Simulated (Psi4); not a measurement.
# C2HBF (SMILES [C]#CBF): UHF-D3(BJ)/pcseg-1, part 2 of 2

Psi4 1.11.

**3. The distorted shape**

Contents of input.inp:

```
memory 1600 mb

molecule m {
  0 2
  C      0.927597    -1.866428     1.640221
  C      0.365127    -1.199668     0.810841
  B     -0.414273    -0.471118    -0.266809
  F     -1.305693    -1.115008    -0.971349
  H     -0.096370     1.464350    -0.624220
  symmetry c1
}

set reference uhf
set scf_type pk

energy_value, wavefunction = energy("hf-d3bj2b/pcseg-1", return_wfn=True)
oeprop(wavefunction, "NO_OCCUPATIONS", "DIPOLE", "MAYER_INDICES", "LOWDIN_CHARGES", "QUADRUPOLE")
```

Command:

```bash
$ psi4 -n 1 input.inp input.out
```

input.out:

```text
Psi4 1.11 release

   => Loading Basis Set <=

    Name: PCSEG-1
    Role: ORBITAL
    Keyword: BASIS

   => HF-D3(BJ): Empirical Dispersion <=

        s6 =       1.000000
        s8 =       0.917100
        a1 =       0.338500
        a2 =       2.883000

         ---------------------------------------------------------
                                   SCF
                              UHF Reference
                        1 Threads,   1525 MiB Core
         ---------------------------------------------------------

  ==> Geometry <==

    Molecular point group: c1
    Full point group: C1

    Geometry (in Angstrom), charge = 0, multiplicity = 2:

       Center              X                  Y                   Z               Mass
    ------------   -----------------  -----------------  -----------------  -----------------
         C            1.181186762327    -0.745155645371     1.505855715994    12.000000000000
         C            0.618716762327    -0.078395645371     0.676475715994    12.000000000000
         B           -0.160683237673     0.650154354629    -0.401174284006    11.009305360000
         F           -1.052103237673     0.006264354629    -1.105714284006    18.998403162730
         H            0.157219762327     2.585622354629    -0.758585284006     1.007825032230

  Running in c1 symmetry.

  Rotational constants: A =      1.27216  B =      0.15928  C =      0.14156 [cm^-1]
  Rotational constants: A =  38138.35462  B =   4775.16837  C =   4243.81552 [MHz]
  Nuclear repulsion =   74.973769255970524

  Charge       = 0
  Multiplicity = 2
  Electrons    = 27
  Nalpha       = 14
  Nbeta        = 13

  ==> Algorithm <==

  SCF Algorithm Type is PK.
  DIIS enabled.
  MOM disabled.
  Fractional occupation disabled.
  Guess Type is SAD.
  Energy threshold   = 1.00e-06
  Density threshold  = 1.00e-06
  Integral threshold = 1.00e-12

  ==> Primary Basis <==

  Basis Set: PCSEG-1
    Blend: PCSEG-1
    Number of shells: 27
    Number of basis functions: 61
    Number of Cartesian functions: 65
    Spherical Harmonics?: true
    Max angular momentum: 2

  ==> Integral Setup <==

  Using in-core PK algorithm.
   Calculation information:
      Number of atoms:                   5
      Number of AO shells:              27
      Number of primitives:             57
      Number of atomic orbitals:        65
      Number of basis functions:        61

      Integral cutoff                 1.00e-12
      Number of threads:                 1

  Performing in-core PK
  Using 3577772 doubles for integral storage.
  We computed 67077 shell quartets total.
  Whereas there are 71631 unique shell quartets.

  ==> DiskJK: Disk-Based J/K Matrices <==

    J tasked:                  Yes
    K tasked:                  Yes
    wK tasked:                  No
    Memory [MiB]:             1144
    Schwarz Cutoff:          1E-12

  Minimum eigenvalue in the overlap matrix is 2.1970142065E-03.
  Reciprocal condition number of the overlap matrix is 5.3603877942E-04.
    Using symmetric orthogonalization.

  ==> Pre-Iterations <==

  SCF Guess: Superposition of Atomic Densities via on-the-fly atomic UHF (no occupation information).

   -------------------------
    Irrep   Nso     Nmo
   -------------------------
     A         61      61
   -------------------------
    Total      61      61
   -------------------------

  ==> Iterations <==

                        Total Energy        Delta E     RMS |[F,P]|

   @UHF iter SAD:  -198.83121975132070   -1.98831e+02   0.00000e+00
   @UHF iter   1:  -199.95302376895543   -1.12180e+00   8.11569e-03 DIIS/ADIIS
   @UHF iter   2:  -199.96912035240578   -1.60966e-02   8.51253e-03 DIIS/ADIIS
   @UHF iter   3:  -200.13839922983595   -1.69279e-01   1.61423e-03 DIIS/ADIIS
   @UHF iter   4:  -200.15356548747005   -1.51663e-02   1.19764e-03 DIIS/ADIIS
   @UHF iter   5:  -200.16813602633459   -1.45705e-02   9.80844e-04 DIIS/ADIIS
   @UHF iter   6:  -200.18745614396025   -1.93201e-02   6.99008e-04 DIIS/ADIIS
   @UHF iter   7:  -200.19731769203483   -9.86155e-03   2.75735e-04 DIIS/ADIIS
   @UHF iter   8:  -200.19805140081257   -7.33709e-04   1.90557e-04 DIIS/ADIIS
   @UHF iter   9:  -200.19863183367227   -5.80433e-04   9.97447e-05 DIIS
   @UHF iter  10:  -200.19878814491091   -1.56311e-04   5.56149e-05 DIIS
   @UHF iter  11:  -200.19885461769815   -6.64728e-05   5.11221e-05 DIIS
   @UHF iter  12:  -200.19889599330781   -4.13756e-05   3.72604e-05 DIIS
   @UHF iter  13:  -200.19894056091655   -4.45676e-05   3.25918e-05 DIIS
   @UHF iter  14:  -200.19899320494579   -5.26440e-05   2.77110e-05 DIIS
   @UHF iter  15:  -200.19908655098354   -9.33460e-05   1.71833e-05 DIIS
   @UHF iter  16:  -200.19910946351203   -2.29125e-05   1.15544e-05 DIIS
   @UHF iter  17:  -200.19911752564744   -8.06214e-06   6.81378e-06 DIIS
   @UHF iter  18:  -200.19911982962657   -2.30398e-06   4.12593e-06 DIIS
   @UHF iter  19:  -200.19912020268833   -3.73062e-07   2.86574e-06 DIIS
   @UHF iter  20:  -200.19912043056848   -2.27880e-07   2.00529e-06 DIIS
   @UHF iter  21:  -200.19912055729489   -1.26726e-07   1.18946e-06 DIIS
   @UHF iter  22:  -200.19912059502946   -3.77346e-08   6.15729e-07 DIIS
  Energy and wave function converged.

  ==> Post-Iterations <==

   @Spin Contamination Metric:   4.032340997E-01
   @S^2 Expected:                7.500000000E-01
   @S^2 Observed:                1.153234100E+00
   @S   Expected:                5.000000000E-01
   @S   Observed:                5.000000000E-01

    Orbital Energies [Eh]
    ---------------------

    Alpha Occupied:

       1A    -26.332434     2A    -11.297621     3A    -11.268673
       4A     -7.753281     5A     -1.676160     6A     -1.128729
       7A     -0.851331     8A     -0.770660     9A     -0.726530
      10A     -0.706802    11A     -0.550415    12A     -0.483108
      13A     -0.475625    14A     -0.470725

    Alpha Virtual:

      15A      0.055576    16A      0.086039    17A      0.150627
      18A      0.219792    19A      0.221379    20A      0.267855
      21A      0.391335    22A      0.425358    23A      0.483866
      24A      0.533525    25A      0.547738    26A      0.614534
      27A      0.638119    28A      0.731625    29A      0.740200
      30A      0.795260    31A      0.806086    32A      0.978152
      33A      1.227539    34A      1.301287    35A      1.337047
      36A      1.339522    37A      1.409494    38A      1.523421
      39A      1.601962    40A      1.659311    41A      1.712955
      42A      1.778036    43A      1.885718    44A      1.987652
      45A      2.026435    46A      2.060274    47A      2.064312
      48A      2.163558    49A      2.184092    50A      2.197756
      51A      2.265095    52A      2.326713    53A      2.644882
      54A      2.732459    55A      2.763864    56A      2.920702
      57A      2.941342    58A      3.174114    59A      3.251823
      60A      3.624871    61A      3.831052

    Beta Occupied:

       1A    -26.334128     2A    -11.286914     3A    -11.257316
       4A     -7.768541     5A     -1.680386     6A     -1.053410
       7A     -0.856719     8A     -0.776954     9A     -0.726964
      10A     -0.714959    11A     -0.470142    12A     -0.456427
      13A     -0.426927

    Beta Virtual:

      14A     -0.042811    15A      0.042680    16A      0.099118
      17A      0.183371    18A      0.224380    19A      0.227633
      20A      0.299463    21A      0.405401    22A      0.410441
      23A      0.464254    24A      0.527092    25A      0.624436
      26A      0.642972    27A      0.693984    28A      0.716050
      29A      0.761483    30A      0.803244    31A      0.865984
      32A      0.981446    33A      1.238011    34A      1.307824
      35A      1.335134    36A      1.356275    37A      1.403254
      38A      1.514687    39A      1.597024    40A      1.656526
      41A      1.776613    42A      1.808743    43A      1.896830
      44A      1.983590    45A      2.027930    46A      2.127751
      47A      2.143229    48A      2.191267    49A      2.216502
      50A      2.220519    51A      2.310432    52A      2.336498
      53A      2.660318    54A      2.731809    55A      2.764479
      56A      2.940147    57A      2.947935    58A      3.171456
      59A      3.250970    60A      3.633343    61A      3.828153

    Final Occupation by Irrep:
              A
    DOCC [    13 ]
    SOCC [     1 ]
    NA   [    14 ]
    NB   [    13 ]

  @UHF Final Energy:  -200.19912059502946

   => Energetics <=

    Nuclear Repulsion Energy =             74.9737692559705238
    One-Electron Energy =                -421.9893688890695103
    Two-Electron Energy =                 146.8437415133935531
    Total Energy =                       -200.1991205950294557

  UHF NO Occupations:
  HONO-2 :   12  A 1.9663852
  HONO-1 :   13  A 1.8172833
  HONO-0 :   14  A 1.0000000
  LUNO+0 :   15  A 0.1827167
  LUNO+1 :   16  A 0.0336148
  LUNO+2 :   17  A 0.0013845
  LUNO+3 :   18  A 0.0008045

Computation Completed

Properties will be evaluated at   0.000000,   0.000000,   0.000000 [a0]

Properties computed using the SCF density matrix

 Multipole Moments:

 ------------------------------------------------------------------------------------
     Multipole            Electronic (a.u.)      Nuclear  (a.u.)        Total (a.u.)
 ------------------------------------------------------------------------------------

 L = 1.  Multiply by 2.5417464519 to convert [e a0] to [Debye]
 Dipole X            :         -1.3310840            1.2931312           -0.0379527
 Dipole Y            :         -1.3046907            1.7980094            0.4933187
 Dipole Z            :         -0.9310399            0.7145117           -0.2165282
 Magnitude           :                                                    0.5400816

 ------------------------------------------------------------------------------------

	total time  =          3 seconds =       0.05 minutes

Properties will be evaluated at   0.000000,   0.000000,   0.000000 [a0]
OEProp: No title given, name of density matrix used for the following properties is 'SCF alpha density'

 Multipole Moments:

 ------------------------------------------------------------------------------------
     Multipole            Electronic (a.u.)      Nuclear  (a.u.)        Total (a.u.)
 ------------------------------------------------------------------------------------

 L = 1.  Multiply by 2.5417464519 to convert [e a0] to [Debye]
 Dipole X            :         -1.3310840            1.2931312           -0.0379527
 Dipole Y            :         -1.3046907            1.7980094            0.4933187
 Dipole Z            :         -0.9310399            0.7145117           -0.2165282
 Magnitude           :                                                    0.5400816

 L = 2.  Multiply by 1.3450342976 to convert [e a0^2] to [Debye ang]
 Quadrupole XX       :        -92.6580928           74.2216548          -18.4364380
 Quadrupole XY       :         21.3616114          -20.5235753            0.8380360
 Quadrupole XZ       :        -86.8018797           85.1928857           -1.6089939
 Quadrupole YY       :        -62.9006915           43.4517042          -19.4489872
 Quadrupole YZ       :         38.7503128          -37.0628613            1.6874515
 Quadrupole ZZ       :       -122.0933430          102.6142527          -19.4790902
 Traceless XX        :         -0.1073837            0.7924509            0.6850672
 Traceless YY        :         29.6500176          -29.9774997           -0.3274821
 Traceless ZZ        :        -29.5426339           29.1850488           -0.3575851

 ------------------------------------------------------------------------------------
  Lowdin Charges: (a.u.)
   Center  Symbol    Alpha    Beta     Spin     Total
       1     C     3.18491  2.74317  0.44174  0.07193
       2     C     3.32575  2.84522  0.48053 -0.17097
       3     B     2.15761  2.62441 -0.46679  0.21798
       4     F     4.53618  4.55375 -0.01756 -0.08993
       5     H     0.79555  0.23346  0.56209 -0.02900

  Total alpha = 14.00000, Total beta = 13.00000, Total charge = -0.00000

  Mayer Bond Indices:

  Total Bond Index:
  Irrep: 1 Size: 5 x 5

                 1                   2                   3                   4                   5

    1     0.00000000000000     2.15722431966562     0.01608378272515     0.00866563353584     0.00454449246431
    2     2.15722431966562     0.00000000000000     0.93143982705139    -0.00377528342653    -0.01218273274290
    3     0.01608378272515     0.93143982705139     0.00000000000000     1.07480066552780     0.52038049373550
    4     0.00866563353584    -0.00377528342653     1.07480066552780     0.00000000000000     0.00484028525682
    5     0.00454449246431    -0.01218273274290     0.52038049373550     0.00484028525682     0.00000000000000

  Alpha Contribution:
  Irrep: 1 Size: 5 x 5

                 1                   2                   3                   4                   5

    1     0.00000000000000     1.24814998675107    -0.00166239646749     0.00490872338559     0.00216327340814
    2     1.24814998675107     0.00000000000000     0.46875193422019    -0.00109704683707    -0.01654404869354
    3    -0.00166239646749     0.46875193422019     0.00000000000000     0.55204270668053     0.24879388126231
    4     0.00490872338559    -0.00109704683707     0.55204270668053     0.00000000000000     0.00177925415238
    5     0.00216327340814    -0.01654404869354     0.24879388126231     0.00177925415238     0.00000000000000

  Beta Contribution:
  Irrep: 1 Size: 5 x 5

                 1                   2                   3                   4                   5

    1     0.00000000000000     0.90907433291455     0.01774617919265     0.00375691015025     0.00238121905617
    2     0.90907433291455     0.00000000000000     0.46268789283120    -0.00267823658946     0.00436131595063
    3     0.01774617919265     0.46268789283120     0.00000000000000     0.52275795884726     0.27158661247319
    4     0.00375691015025    -0.00267823658946     0.52275795884726     0.00000000000000     0.00306103110444
    5     0.00238121905617     0.00436131595063     0.27158661247319     0.00306103110444     0.00000000000000

  Atomic Valences:

 #  #
 Irrep: 1
      1:    2.186518228390923
      2:    3.072706130547573
      3:    2.542704769039841
      4:    1.084531300893937
      5:    0.517582538713733

  Natural Orbital Occupations:

  Alpha Occupations:
  HONO-2 :   12  A    1.000
  HONO-1 :   13  A    1.000
  HONO-0 :   14  A    1.000
  LUNO+0 :   15  A    0.000
  LUNO+1 :   16  A    0.000
  LUNO+2 :   17  A    0.000
  LUNO+3 :   18  A    0.000

  Beta Occupations:
  HONO-2 :   11  A    1.000
  HONO-1 :   12  A    1.000
  HONO-0 :   13  A    1.000
  LUNO+0 :   14  A    0.000
  LUNO+1 :   15  A    0.000
  LUNO+2 :   16  A    0.000
  LUNO+3 :   17  A    0.000

  Total Occupations:
  HONO-2 :   11  A    2.000
  HONO-1 :   12  A    2.000
  HONO-0 :   13  A    2.000
  LUNO+0 :   14  A    1.000
  LUNO+1 :   15  A    0.000
  LUNO+2 :   16  A    0.000
  LUNO+3 :   17  A    0.000

    Psi4 run time: 0:00:02.62
```

Wall time 3.9 s (1 thread of Intel Xeon Platinum 8488C (Sapphire Rapids), shared host); peak memory 0.42 GiB.

Atomic charges (e):

```tsv
atom	Löwdin
C1	+0.072
C2	-0.171
B3	+0.218
F4	-0.090
H5	-0.029
```

**4. Outcome**

This closing draws on all 2 parts.

At UHF-D3(BJ)/pcseg-1:

| quantity | value |
| --- | --- |
| first shape: total energy | -200.31706 Eh |
| first shape: dipole moment | 1.03 D |
| first shape: HOMO energy (highest over α and β) | -11.72 eV |
| first shape: LUMO energy (lowest over α and β) | 0.56 eV |
| first shape: dispersion energy | -64.23 kJ/mol |
| first shape: ⟨S²⟩ | 1.126 |
| distorted shape: total energy | -200.19912 Eh |
| distorted shape: dipole moment | 1.37 D |
| distorted shape: HOMO energy (highest over α and β) | -11.62 eV |
| distorted shape: LUMO energy (lowest over α and β) | -1.16 eV |
| distorted shape: dispersion energy | -71.58 kJ/mol |
| distorted shape: ⟨S²⟩ | 1.153 |
| energy change with the B3–H5 bond stretched from 1.173 to 1.994 Å | 3.209 eV |

In words: With the B3–H5 bond stretched from 1.173 to 1.994 Å the energy rises by 3.21 eV (310 kJ/mol). The first shape isn't relaxed at this level, so the change isn't measured from a minimum. ⟨S²⟩ (first shape) is 1.13 where a pure doublet has 0.75: the reference is spin-contaminated. ⟨S²⟩ (distorted shape) is 1.15 where a pure doublet has 0.75: the reference is spin-contaminated.
